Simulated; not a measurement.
# SrAlO: what a guessed cell relaxes into, part 2 of 3

Where does this trial cell of SrAlO go when cell and atoms are let free?

DFT PBE, scalar-relativistic, plane waves, PAW. The steps go on from the part before.

**4. A loose first relaxation**

Contents of input.yaml:

```yaml
crystal:
  lattice:
    - [4.38383687, 0.0, 0.0]
    - [-2.19191844, 3.7965141, 0.0]
    - [0.0, 0.0, 6.77337658]
  atoms:
    - { symbol: Sr, position: [0.0, 0.0, 0.5] }
    - { symbol: Sr, position: [0.0, 0.0, 0.0] }
    - { symbol: Al, position: [0.66666667, 0.33333333, 0.75] }
    - { symbol: Al, position: [0.33333333, 0.66666667, 0.25] }
    - { symbol: O, position: [0.66666667, 0.33333333, 0.25] }
    - { symbol: O, position: [0.33333333, 0.66666667, 0.75] }
basis:
  ecutwfc: 420
kpoints:
  mp_grid: { grid: [6, 6, 4] }
hamiltonian:
  xc: pbe
scf:
  occupations: { method: gaussian, width: 0.1 }
  lower_state_search: "off"
output:
  forces: true
  stress: true
  eigenvalues: true
relax:
  adjacent_minimum: "off"
  f_tol: 0.04
  max_steps: 70
  cell: { stress_tol: 0.4 }
```

Command:

```bash
dft run input.yaml --threads 1 --pin off --max-ram 2560MiB --backend cpu --events-out ev --progress --plain --runs-dir out
```

What it wrote:

```text
Warning: RAYON_NUM_THREADS=1 ignored (pool sized by the plan → 1); use --threads N
Engine: dft, x86_64-unknown-linux-gnu
Pseudopotentials: kind: paw
Pseudopotential: Sr, paw, valence charge 10, recommended cutoff 420 eV (normal), Sr.paw
Pseudopotential: Al, paw, valence charge 3, recommended cutoff 420 eV (normal), Al.paw
Pseudopotential: O, paw, valence charge 6, recommended cutoff 420 eV (normal), O.paw
Functional definition: PBE
  parameter kappa = 0.804
  parameter beta = 0.06672455060314922
  exchange = pbe_x(kappa = kappa, mu = beta*pi^2/3)
  correlation = pbe_c(beta = beta)
Crystal: 6 atoms, lattice volume = 112.731 Å³
Basis set: ecut = 420 eV, 2213 PW (Γ), exchange–correlation on 60×60×96 points (8 copies of the dense FFT grid, shifted against one another)
Bands: 25, of which v1, the nominal top of the filled ones, is band 19 counted from 1 (18 counted from 0)
Symmetry: 24 space group operations
Space group: P63/mmc (ITA 194), of the structure as read, at distance tolerance 4.8e-5 Å
k-points: 21 of 144
Non-local potential: Sr, projectors of the file, l = 0: 3, l = 1: 2, l = 2: 2
Non-local potential: Al, projectors of the file, l = 0: 2, l = 1: 2, l = 2: 1
Non-local potential: O, projectors of the file, l = 0: 2, l = 1: 2, l = 2: 1
PAW form: soft (Blöchl's): semilocal exchange-correlation on the pseudo side does not see the compensation charge
PAW one-centre angular grid: Sr, 110 points (default); XC on 64 Gauss nodes
PAW one-centre angular grid: Al, 110 points (default); XC on 64 Gauss nodes
PAW one-centre angular grid: O, 110 points (default); XC on 64 Gauss nodes
Initial density: superposition of atomic densities (neutral atoms: chi_scale 0, normalization atom), corrected by the library's trained network
Initial wavefunctions: pseudopotential atomic-orbital guess
Functional: x = pbe(κ = 0.804, μ = 0.2195149727645171), c = pbe(β = 0.06672455060314922)
SCF iter   1: F=—  HF=-9295.244671 eV  |F-HF|=—  |Δ(HF+E_count)|=         —  Δρ=5.46e-3  dr2=4.97e-2  ethr=1.77e-3  ⟨swp⟩=9.7  Hψ=3336  notcnv=0
preconditioner: auto → Kerker (q_TF=auto, 2.276 Å⁻¹)  [metal: Δε(μ)=0.050 eV  Ē_g=11.785 eV  σ=0.100 eV  W_gap=0.27  n_scr=22 (ndim 8)  ℏωp=20.4 eV  f_vac=0.000  D(μ)=6.73/eV (n_scr^D=66)]
SCF iter   2: F=—  HF=-9295.238465 eV  |F-HF|=—  |Δ(HF+E_count)|=   6.21e-3  Δρ=2.85e-3  dr2=1.55e-2  ethr=1.31e-4  ⟨swp⟩=1.4  Hψ=760  notcnv=0
SCF iter   3: F=—  HF=-9295.235739 eV  |F-HF|=—  |Δ(HF+E_count)|=   2.73e-3  Δρ=6.75e-4  dr2=8.74e-4  ethr=4.09e-5  ⟨swp⟩=2.0  Hψ=780  notcnv=0
SCF iter   4: F=—  HF=-9295.235661 eV  |F-HF|=—  |Δ(HF+E_count)|=   7.80e-5  Δρ=2.01e-4  dr2=5.68e-5  ethr=2.30e-6  ⟨swp⟩=2.1  Hψ=778  notcnv=0
SCF iter   5: F=—  HF=-9295.235636 eV  |F-HF|=—  |Δ(HF+E_count)|=   2.56e-5  Δρ=4.29e-5  dr2=1.74e-6  ethr=1.49e-7  ⟨swp⟩=2.4  Hψ=803  notcnv=0
SCF iter   6: F=-9295.235636 eV  HF=-9295.235636 eV  |F-HF|=1.02e-8  |Δ(HF+E_count)|=   2.91e-7  Δρ=7.43e-6  dr2=5.78e-8  ethr=2.63e-10  ⟨swp⟩=8.2  Hψ=3203  notcnv=0
SCF 1 converged in 6 iterations: F = -9295.235636 eV  dr2 = 5.78e-8
relax step   1: F+E_penalty+E_count = -9295.23563595 eV  Δ(F+E_penalty+E_count) = +0.000e0 eV  max|allowed force component| = 9.869e-17 eV/Å  Δτ_max = 0.0000 Å  P = +4.107 GPa  Ω = 112.731 Å³  (6 SCF iters, dr2 threshold 1.00e-7 eV, accepted)
Crystal: 6 atoms, lattice volume = 117.052 Å³
Basis set: ecut = 420 eV, 2297 PW (Γ), exchange–correlation on 60×60×96 points (8 copies of the dense FFT grid, shifted against one another)
Initial density: handed on by an earlier stage of this run
Initial wavefunctions: those handed on with the density
iter 1 solved again at ethr=3.03e-4 eV; its pass at ethr=3.10e-3 eV (dr2=1.15e-1 eV) is discarded
SCF iter   1: F=—  HF=-9295.764710 eV  |F-HF|=—  |Δ(HF+E_count)|=         —  Δρ=7.76e-3  dr2=1.17e-1  ethr=3.03e-4  ⟨swp⟩=1.2  Hψ=3238  notcnv=0
preconditioner: auto → Kerker (q_TF=auto, 2.262 Å⁻¹)  [metal: Δε(μ)=0.063 eV  Ē_g=11.825 eV  σ=0.100 eV  W_gap=0.32  n_scr=22 (ndim 8)  ℏωp=20.0 eV  f_vac=0.000  D(μ)=6.68/eV (n_scr^D=66)]
SCF iter   2: F=—  HF=-9295.747051 eV  |F-HF|=—  |Δ(HF+E_count)|=   1.77e-2  Δρ=3.86e-3  dr2=3.64e-2  ethr=3.03e-4  ⟨swp⟩=1.0  Hψ=525  notcnv=0
SCF iter   3: F=—  HF=-9295.737311 eV  |F-HF|=—  |Δ(HF+E_count)|=   9.74e-3  Δρ=6.46e-4  dr2=1.18e-3  ethr=9.59e-5  ⟨swp⟩=1.7  Hψ=620  notcnv=0
SCF iter   4: F=—  HF=-9295.737081 eV  |F-HF|=—  |Δ(HF+E_count)|=   2.30e-4  Δρ=2.45e-4  dr2=6.38e-5  ethr=3.11e-6  ⟨swp⟩=2.5  Hψ=878  notcnv=0
SCF iter   5: F=—  HF=-9295.737029 eV  |F-HF|=—  |Δ(HF+E_count)|=   5.21e-5  Δρ=5.07e-5  dr2=3.04e-6  ethr=1.68e-7  ⟨swp⟩=2.8  Hψ=931  notcnv=0
SCF iter   6: F=-9295.737029 eV  HF=-9295.737029 eV  |F-HF|=2.58e-8  |Δ(HF+E_count)|=   2.98e-7  Δρ=1.39e-5  dr2=1.81e-7  ethr=1.58e-9  ⟨swp⟩=8.0  Hψ=2690  notcnv=0
SCF 2 converged in 6 iterations: F = -9295.737029 eV  dr2 = 1.81e-7
relax step   2: F+E_penalty+E_count = -9295.73702913 eV  Δ(F+E_penalty+E_count) = -5.014e-1 eV  max|allowed force component| = 1.696e-16 eV/Å  Δτ_max = 0.0000 Å  P = +1.816 GPa  Ω = 117.052 Å³  energy of the carried Pulay correction = -6.067e-3 eV  (6 SCF iters, dr2 threshold 6.00e-7 eV, accepted)
Crystal: 6 atoms, lattice volume = 117.640 Å³
Basis set: ecut = 420 eV, 2311 PW (Γ), exchange–correlation on 60×60×96 points (8 copies of the dense FFT grid, shifted against one another)
iter 1 solved again at ethr=1.51e-4 eV; its pass at ethr=3.10e-3 eV (dr2=5.75e-2 eV) is discarded
SCF iter   1: F=—  HF=-9296.341950 eV  |F-HF|=—  |Δ(HF+E_count)|=         —  Δρ=5.32e-3  dr2=5.78e-2  ethr=1.51e-4  ⟨swp⟩=1.2  Hψ=3402  notcnv=0
preconditioner: auto → Kerker (q_TF=auto, 2.260 Å⁻¹)  [metal: Δε(μ)=0.022 eV  Ē_g=11.876 eV  σ=0.100 eV  W_gap=0.12  n_scr=22 (ndim 8)  ℏωp=20.0 eV  f_vac=0.000  D(μ)=4.45/eV (n_scr^D=36)]
SCF iter   2: F=—  HF=-9296.333130 eV  |F-HF|=—  |Δ(HF+E_count)|=   8.82e-3  Δρ=3.36e-3  dr2=2.60e-2  ethr=1.51e-4  ⟨swp⟩=1.0  Hψ=525  notcnv=0
SCF iter   3: F=—  HF=-9296.325624 eV  |F-HF|=—  |Δ(HF+E_count)|=   7.51e-3  Δρ=4.66e-4  dr2=2.78e-4  ethr=6.83e-5  ⟨swp⟩=2.7  Hψ=842  notcnv=0
SCF iter   4: F=—  HF=-9296.325848 eV  |F-HF|=—  |Δ(HF+E_count)|=   2.25e-4  Δρ=2.02e-4  dr2=5.21e-5  ethr=7.32e-7  ⟨swp⟩=2.5  Hψ=870  notcnv=0
SCF iter   5: F=—  HF=-9296.325872 eV  |F-HF|=—  |Δ(HF+E_count)|=   2.34e-5  Δρ=3.85e-5  dr2=2.03e-6  ethr=1.37e-7  ⟨swp⟩=2.1  Hψ=765  notcnv=0
SCF iter   6: F=-9296.325872 eV  HF=-9296.325872 eV  |F-HF|=2.26e-9  |Δ(HF+E_count)|=   2.31e-7  Δρ=9.70e-6  dr2=1.31e-7  ethr=1.58e-9  ⟨swp⟩=7.3  Hψ=2574  notcnv=0
SCF 3 converged in 6 iterations: F = -9296.325872 eV  dr2 = 1.31e-7
relax step   3: F+E_penalty+E_count = -9296.32587207 eV  Δ(F+E_penalty+E_count) = -5.888e-1 eV  max|allowed force component| = 1.234e-16 eV/Å  Δτ_max = 0.0000 Å  P = +1.175 GPa  Ω = 117.640 Å³  energy of the carried Pulay correction = -6.632e-3 eV  (6 SCF iters, dr2 threshold 6.00e-7 eV, accepted)
[... from here on, the SCF cycles and remarks between the steps are left out ...]
relax step   4: F+E_penalty+E_count = -9296.87938795 eV  Δ(F+E_penalty+E_count) = -5.535e-1 eV  max|allowed force component| = 1.542e-16 eV/Å  Δτ_max = 0.0000 Å  P = +1.074 GPa  Ω = 117.058 Å³  energy of the carried Pulay correction = -5.512e-3 eV  (6 SCF iters, dr2 threshold 6.00e-7 eV, accepted)
relax step   5: F+E_penalty+E_count = -9297.30040924 eV  Δ(F+E_penalty+E_count) = -4.210e-1 eV  max|allowed force component| = 1.295e-16 eV/Å  Δτ_max = 0.0000 Å  P = +0.926 GPa  Ω = 116.261 Å³  energy of the carried Pulay correction = -4.078e-3 eV  (6 SCF iters, dr2 threshold 6.00e-7 eV, accepted)
relax step   6: F+E_penalty+E_count = -9297.57855603 eV  Δ(F+E_penalty+E_count) = -2.781e-1 eV  max|allowed force component| = 2.961e-16 eV/Å  Δτ_max = 0.0000 Å  P = +0.746 GPa  Ω = 115.249 Å³  energy of the carried Pulay correction = -2.317e-3 eV  (6 SCF iters, dr2 threshold 6.00e-7 eV, accepted)
relax step   7: F+E_penalty+E_count = -9297.70703244 eV  Δ(F+E_penalty+E_count) = -1.285e-1 eV  max|allowed force component| = 1.511e-16 eV/Å  Δτ_max = 0.0000 Å  P = +0.960 GPa  Ω = 113.162 Å³  energy of the carried Pulay correction = +1.057e-3 eV  (6 SCF iters, dr2 threshold 6.00e-7 eV, accepted)
relax step   8: F+E_penalty+E_count = -9297.71485154 eV  Δ(F+E_penalty+E_count) = -7.819e-3 eV  max|allowed force component| = 1.018e-16 eV/Å  Δτ_max = 0.0000 Å  P = +0.143 GPa  Ω = 113.968 Å³  energy of the carried Pulay correction = -4.265e-5 eV  (6 SCF iters, dr2 threshold 6.00e-7 eV, accepted)
relax step   9: F+E_penalty+E_count = -9298.16233975 eV  Δ(F+E_penalty+E_count) = -4.475e-1 eV  max|allowed force component| = 3.146e-16 eV/Å  Δτ_max = 0.0000 Å  P = +3.097 GPa  Ω = 113.968 Å³  stress off target by 8.54e0 GPa  SCF on the basis re-selected at this cell (its energy is not comparable with the rows above)  (7 SCF iters)
relax step  10: F+E_penalty+E_count = -9298.35922657 eV  Δ(F+E_penalty+E_count) = -1.969e-1 eV  max|allowed force component| = 3.053e-16 eV/Å  Δτ_max = 0.0000 Å  P = +2.262 GPa  Ω = 115.293 Å³  energy of the carried Pulay correction = -2.478e-3 eV  (6 SCF iters, dr2 threshold 6.00e-7 eV, accepted)
relax step  11: F+E_penalty+E_count = -9298.50233561 eV  Δ(F+E_penalty+E_count) = -1.431e-1 eV  max|allowed force component| = 2.652e-16 eV/Å  Δτ_max = 0.0000 Å  P = +1.197 GPa  Ω = 117.118 Å³  energy of the carried Pulay correction = -5.953e-3 eV  (6 SCF iters, dr2 threshold 6.00e-7 eV, accepted)
relax step  12: F+E_penalty+E_count = -9298.59215842 eV  Δ(F+E_penalty+E_count) = -8.982e-2 eV  max|allowed force component| = 1.295e-16 eV/Å  Δτ_max = 0.0000 Å  P = +0.908 GPa  Ω = 117.466 Å³  energy of the carried Pulay correction = -7.176e-3 eV  (6 SCF iters, dr2 threshold 6.00e-7 eV, accepted)
relax step  13: F+E_penalty+E_count = -9298.62594967 eV  Δ(F+E_penalty+E_count) = -3.379e-2 eV  max|allowed force component| = 6.168e-17 eV/Å  Δτ_max = 0.0000 Å  P = -0.038 GPa  Ω = 119.175 Å³  energy of the carried Pulay correction = -1.089e-2 eV  (6 SCF iters, dr2 threshold 6.00e-7 eV, accepted)
relax step  14: F+E_penalty+E_count = -9298.62860792 eV  Δ(F+E_penalty+E_count) = -2.658e-3 eV  max|allowed force component| = 1.156e-16 eV/Å  Δτ_max = 0.0000 Å  P = +0.196 GPa  Ω = 118.603 Å³  energy of the carried Pulay correction = -1.000e-2 eV  (7 SCF iters, accepted)
relax step  15: F+E_penalty+E_count = -9298.71205008 eV  Δ(F+E_penalty+E_count) = -8.344e-2 eV  max|allowed force component| = 2.467e-16 eV/Å  Δτ_max = 0.0000 Å  P = +0.836 GPa  Ω = 118.603 Å³  stress off target by 2.03e0 GPa  SCF on the basis re-selected at this cell (its energy is not comparable with the rows above)  (6 SCF iters)
relax step  16: F+E_penalty+E_count = -9298.73621853 eV  Δ(F+E_penalty+E_count) = -2.417e-2 eV  max|allowed force component| = 3.701e-17 eV/Å  Δτ_max = 0.0000 Å  P = +0.165 GPa  Ω = 120.386 Å³  energy of the carried Pulay correction = -2.864e-3 eV  (6 SCF iters, dr2 threshold 6.00e-7 eV, accepted)
relax step  17: F+E_penalty+E_count = -9298.73845086 eV  Δ(F+E_penalty+E_count) = -2.232e-3 eV  max|allowed force component| = 1.156e-16 eV/Å  Δτ_max = 0.0000 Å  P = +0.058 GPa  Ω = 120.797 Å³  energy of the carried Pulay correction = -3.686e-3 eV  (6 SCF iters, dr2 threshold 6.00e-7 eV, accepted)
iter 1 solved again at ethr=3.60e-6 eV; its pass at ethr=3.10e-3 eV (dr2=1.37e-3 eV) is discarded
SCF iter   1: F=—  HF=-9298.745048 eV  |F-HF|=—  |Δ(HF+E_count)|=         —  Δρ=2.64e-4  dr2=1.23e-5  ethr=3.60e-6  ⟨swp⟩=2.9  Hψ=4427  notcnv=0
eigensolver tolerance schedule: the retry pair's looser diagonalisation over-reported the residual by 110.70 of it (diagonalisation noise at 0.15 of the residual, at the tolerance the schedule requests for it); recorded, not acted on — ethr = c·dr2/N_el stays at c = 1.0e-1
preconditioner: auto → Kerker (q_TF=auto, 2.250 Å⁻¹)  [metal: Δε(μ)=0.033 eV  Ē_g=12.614 eV  σ=0.100 eV  W_gap=0.19  n_scr=24 (ndim 8)  ℏωp=19.7 eV  f_vac=0.000  D(μ)=5.44/eV (n_scr^D=50)]
SCF iter   2: F=—  HF=-9298.745049 eV  |F-HF|=—  |Δ(HF+E_count)|=   1.51e-6  Δρ=1.30e-4  dr2=2.26e-6  ethr=3.23e-8  ⟨swp⟩=2.0  Hψ=887  notcnv=0
SCF iter   3: F=—  HF=-9298.745077 eV  |F-HF|=—  |Δ(HF+E_count)|=   2.74e-5  Δρ=2.24e-5  dr2=6.39e-8  ethr=5.96e-9  ⟨swp⟩=2.0  Hψ=877  notcnv=0
iter 4 did not close the SCF: its close was put off for the readings that it lacked (scf_convergence_deferred on its scf_iter line)
SCF iter   4: F=-9298.745078 eV  HF=-9298.745078 eV  |F-HF|=2.27e-9  |Δ(HF+E_count)|=   7.91e-7  Δρ=1.60e-6  dr2=1.15e-9  ethr=1.68e-10  ⟨swp⟩=2.0  Hψ=892  notcnv=0
iter 5 did not close the SCF: its close was put off for the readings that it lacked (scf_convergence_deferred on its scf_iter line)
SCF iter   5: F=-9298.745078 eV  HF=-9298.745078 eV  |F-HF|=1.82e-12  |Δ(HF+E_count)|=   2.62e-9  Δρ=1.78e-7  dr2=5.62e-11  ethr=3.02e-12  ⟨swp⟩=2.0  Hψ=904  notcnv=0
SCF iter   6: F=-9298.745078 eV  HF=-9298.745078 eV  |F-HF|=0.00e0  |Δ(HF+E_count)|=  1.82e-11  Δρ=4.41e-8  dr2=2.33e-12  ethr=1.00e-12  ⟨swp⟩=2.6  Hψ=1701  notcnv=0
SCF 18 converged in 6 iterations: F = -9298.745078 eV  dr2 = 2.33e-12
relax step  18: F+E_penalty+E_count = -9298.74507773 eV  Δ(F+E_penalty+E_count) = -6.627e-3 eV  max|allowed force component| = 1.604e-16 eV/Å  Δτ_max = 0.0000 Å  P = +0.101 GPa  Ω = 120.797 Å³  stress off target by 2.62e-1 GPa  SCF on the basis re-selected at this cell (its energy is not comparable with the rows above)  (6 SCF iters)
basis re-selected at this cell: Δ(F+E_penalty+E_count) = -6.627e-3 eV, ΔP = +0.044 GPa vs the last step (what re-selecting the basis moved, of the pressure what is left beyond the Pulay correction that the steps carried, after the strain that the cell walked since its last selection, with what the two solves' SCF thresholds leave and, on support functions, any second-order correction that the steps lacked; it is no measure of the basis error at this ecutwfc). This SCF's stress stands 2.62e-1 GPa from its target on what of the cell is left free (relax.cell.stress_tol is 4.00e-1 GPa) and its largest allowed force component is 1.60e-16 eV/Å (relax.f_tol is 4.00e-2 eV/Å): within both
SCF converged after 6 iterations
Free energy (F): -9298.745078 eV
Harris-Foulkes:  -9298.745078 eV  (|F-HF|=0.00e0)
Internal energy: -9298.717866 eV  (E = F + TS)
E sigma→0 (E₀):  -9298.731472 eV
Entropy (-TS):   -0.027212 eV (-4.535 meV/atom)
Fermi energy:    8.179385 eV
--- Per-component energies (eV) ---
  E_band       = -194.069004
  E_kinetic    = 883.193416
  E_local      = -2058.557841  (includes V_loc(G=0)·N_el)
  E_nonlocal   = 520.019363
  E_hartree    = 593.942581
  E_xc         = -572.907066
  E_vxc        = -569.392383  (∫ρ·V_xc dr)
  E_paw        = -6637.778866  (= ΣΔE_a)
  E_vpaw       = -157.221373  (= ΣTr[D̂ρ^β])
  E_aug_tail   = 0.004665  (compensation charges beyond the density's cutoff)
  E_ewald      = -2026.634118
  E_smearing   = -0.027212  (= −TS)
  E_closure    = -0.000000  (closes the sum)
  Σ components = -9298.745078   (vs F -9298.745078, Δ=0.00e0)
--- Forces (eV/Å), atoms counted from 1 ---
  atom   1  Sr     0.00000000     0.00000000     0.00000000
  atom   2  Sr     0.00000000    -0.00000000     0.00000000
  atom   3  Al    -0.00000000    -0.00000000     0.00000000
  atom   4  Al     0.00000000     0.00000000     0.00000000
  atom   5  O     -0.00000000    -0.00000000     0.00000000
  atom   6  O      0.00000000     0.00000000     0.00000000
  max |Σ_I F_I| component: 3.70e-17 eV/Å
--- Stress (GPa, compression-positive) ---
        0.020341      -0.000000       0.000000
        0.000000       0.020341       0.000000
        0.000000       0.000000       0.262468
  P = ⅓ Tr σ = 0.1010 GPa (1.010 kbar)
--- Band table (eV; the first three rows and the last of 21) ---
  k-point 0: bands = ["-27.5025", "-27.5020", "-11.3047", "-11.2052", "-9.6446", "-9.5090", "-9.1817", "-9.1817", "-9.1810", "-9.1810", "2.4747", "3.2484", "3.2651", "3.2651", "3.2800", "3.2800", "4.0611", "5.4193", "7.0551", "7.7038", "10.3215", "10.6245", "11.3609", "11.3609", "11.4275"]
  k-point 1: bands = ["-27.5024", "-27.5021", "-11.2910", "-11.2208", "-9.6238", "-9.5280", "-9.1816", "-9.1816", "-9.1811", "-9.1811", "2.5478", "3.0508", "3.2672", "3.2672", "3.2777", "3.2777", "4.3196", "5.2213", "7.1938", "7.6387", "10.3423", "10.5538", "11.3762", "11.3762", "11.4235"]
  k-point 2: bands = ["-27.5023", "-27.5023", "-11.2568", "-11.2568", "-9.5750", "-9.5750", "-9.1813", "-9.1813", "-9.1813", "-9.1813", "2.7553", "2.7553", "3.2724", "3.2724", "3.2724", "3.2724", "4.7866", "4.7866", "7.4490", "7.4490", "10.4239", "10.4239", "11.4057", "11.4057", "11.4057"]
  k-point 20: bands = ["-27.4062", "-27.4062", "-10.8992", "-10.8992", "-9.7220", "-9.7220", "-9.6961", "-9.6961", "-9.4867", "-9.4867", "1.1837", "1.1837", "1.8377", "1.8377", "3.8569", "3.8569", "7.9475", "7.9475", "8.4797", "8.4797", "10.0521", "10.0521", "10.4735", "10.4735", "11.1137"]
--- Relaxed structure (15 steps of the walk, 15 accepted, 3 SCFs on fresh bases) ---
  F+E_penalty+E_count = -9298.74507773 eV   max|allowed force component| = 1.604e-16 eV/Å   (the final SCF, on the basis selected at the relaxed cell)
  cell:  # Å, volume = 120.7974 Å³
    - [3.6024604326695497, 2.3722157316039306e-9, 0.0]
    - [-1.801230218389174, 3.119822249634002, 0.0]
    - [0.0, 0.0, 10.748018896774527]
  atoms:
    - { symbol: Sr, position: [-4.367210872353774e-34, -2.719632839387757e-34, 0.5] }
    - { symbol: Sr, position: [-6.914237170686577e-34, -1.1871972330752024e-34, -5.3683651212902286e-36] }
    - { symbol: Al, position: [0.6666666666666666, 0.33333333333333326, 0.7500000000000001] }
    - { symbol: Al, position: [0.3333333333333333, 0.6666666666666665, 0.25] }
    - { symbol: O, position: [0.6666666666666666, 0.33333333333333326, 0.25] }
    - { symbol: O, position: [0.3333333333333333, 0.6666666666666665, 0.7500000000000001] }
```

Wall time 98 s (1 thread of Intel Xeon at 2.70GHz, shared host); peak memory 0.41 GiB.

The steps of the relaxation:

| step | E - E(step 1) (eV/cell) | largest force component (eV/Å) | pressure (GPa) | volume (Å³) |
| --- | --- | --- | --- | --- |
| 1 | 0.0000 | 0.0000 | 4.11 | 112.73 |
| 2 | -0.5014 | 0.0000 | 1.82 | 117.05 |
| 3 | -1.0902 | 0.0000 | 1.17 | 117.64 |
| 4 | -1.6438 | 0.0000 | 1.07 | 117.06 |
| 5 | -2.0648 | 0.0000 | 0.93 | 116.26 |
| 6 | -2.3429 | 0.0000 | 0.75 | 115.25 |
| 7 | -2.4714 | 0.0000 | 0.96 | 113.16 |
| 8 | -2.4792 | 0.0000 | 0.14 | 113.97 |
| 9 | -2.9267 | 0.0000 | 3.10 | 113.97 |
| 10 | -3.1236 | 0.0000 | 2.26 | 115.29 |
| 11 | -3.2667 | 0.0000 | 1.20 | 117.12 |
| 12 | -3.3565 | 0.0000 | 0.91 | 117.47 |
| 13 | -3.3903 | 0.0000 | -0.04 | 119.17 |
| 14 | -3.3930 | 0.0000 | 0.20 | 118.60 |
| 15 | -3.4764 | 0.0000 | 0.84 | 118.60 |
| 16 | -3.5006 | 0.0000 | 0.17 | 120.39 |
| 17 | -3.5028 | 0.0000 | 0.06 | 120.80 |
| 18 | -3.5094 | 0.0000 | 0.10 | 120.80 |

Step 1 is the start. Steps 9, 15, 18 each repeat the geometry before them on a plane-wave basis chosen anew, so the energy can jump there without any move.

|  | before | after | change |
| --- | --- | --- | --- |
| a (Å) | 4.384 | 3.602 | -17.8 % |
| b (Å) | 4.384 | 3.602 | -17.8 % |
| c (Å) | 6.773 | 10.748 | +58.7 % |
| volume (Å³/atom) | 18.79 | 20.13 | +7.2 % |
| shortest distance (Å) | 2.531 | 2.080 | -17.8 % |
| space group (0.01 Å) | P6_3/mmc | P6_3/mmc | same |

Forces and stress were held to the start's 24 operations: a distortion of lower symmetry was not tested.

**5. Spin check on a coarse mesh**

Contents of input.yaml:

```yaml
crystal:
  lattice:
    - [3.6024604327, 0.0, 0.0]
    - [-1.8012302163, 3.1198222508, 0.0]
    - [0.0, 0.0, 10.7480188968]
  atoms:
    - { symbol: Sr, position: [0.0, 0.0, 0.5] }
    - { symbol: Sr, position: [0.0, 0.0, 0.0] }
    - { symbol: Al, position: [0.6666666667, 0.3333333333, 0.75] }
    - { symbol: Al, position: [0.3333333333, 0.6666666667, 0.25] }
    - { symbol: O, position: [0.6666666667, 0.3333333333, 0.25], spin: 1.0 }
    - { symbol: O, position: [0.3333333333, 0.6666666667, 0.75], spin: 1.0 }
basis:
  ecutwfc: 420
kpoints:
  mp_grid: { grid: [6, 6, 2] }
hamiltonian:
  xc: pbe
scf:
  occupations: { method: gaussian, width: 0.1 }
  lower_state_search: "off"
output:
  forces: true
  stress: true
  eigenvalues: true
  populations: true
magnetization:
  spin_polarized: true
```

Command:

```bash
dft run input.yaml --threads 1 --pin off --max-ram 2560MiB --backend cpu --events-out ev --progress --plain --runs-dir out
```

What it wrote (excerpt; [...] marks lines left out):

```text
[...]
SCF converged after 21 iterations
Magnetization: -0.0017 μB (18.9992 up, 19.0008 down)
Absolute magnetization: 0.0017 μB (∫|ρ↑−ρ↓|, with the PAW one-centre terms)
Spin contamination: 0.0000 ħ² per cell (⟨S²⟩ above its minimum at these occupations)
[...]
        0.000000       0.000000       0.429529
  P = ⅓ Tr σ = 0.0131 GPa (0.131 kbar)
--- Band table (eV; the first three rows and the last of 28) ---
[... band rows left out ...]
[...]
--- Löwdin populations: 6 sites ---
  site symbol       q [e]    m [muB]
     0     Sr      8.6464    -0.0001
     1     Sr      8.6464    -0.0001
     2     Al      3.0173    -0.0005
     3     Al      3.0173    -0.0005
     4      O      6.8142    -0.0001
     5      O      6.8142    -0.0001
  spilling = 0.027483 (of n_electrons = 38.000000)
```

It took 19 s on 1 thread of Intel Xeon at 2.70GHz, shared host; peak memory 0.43 GiB.

Site by site:

```
atom  Löwdin electrons
 Sr1              8.65
 Sr2              8.65
 Al3              3.02
 Al4              3.02
  O5              6.81
  O6              6.81
```

The Löwdin counts miss 1.04 of the 38 electrons, which the atomic orbitals do not span, so they are no charges.

The same cell is solved with trial moments on O. The largest site moment that stays is 0.00 μB and the cell's total 0.00 μB. The workflow keeps spin only above 0.25 μB on a site, so the next run goes without spin.

(Continued in part 3 of 3.)
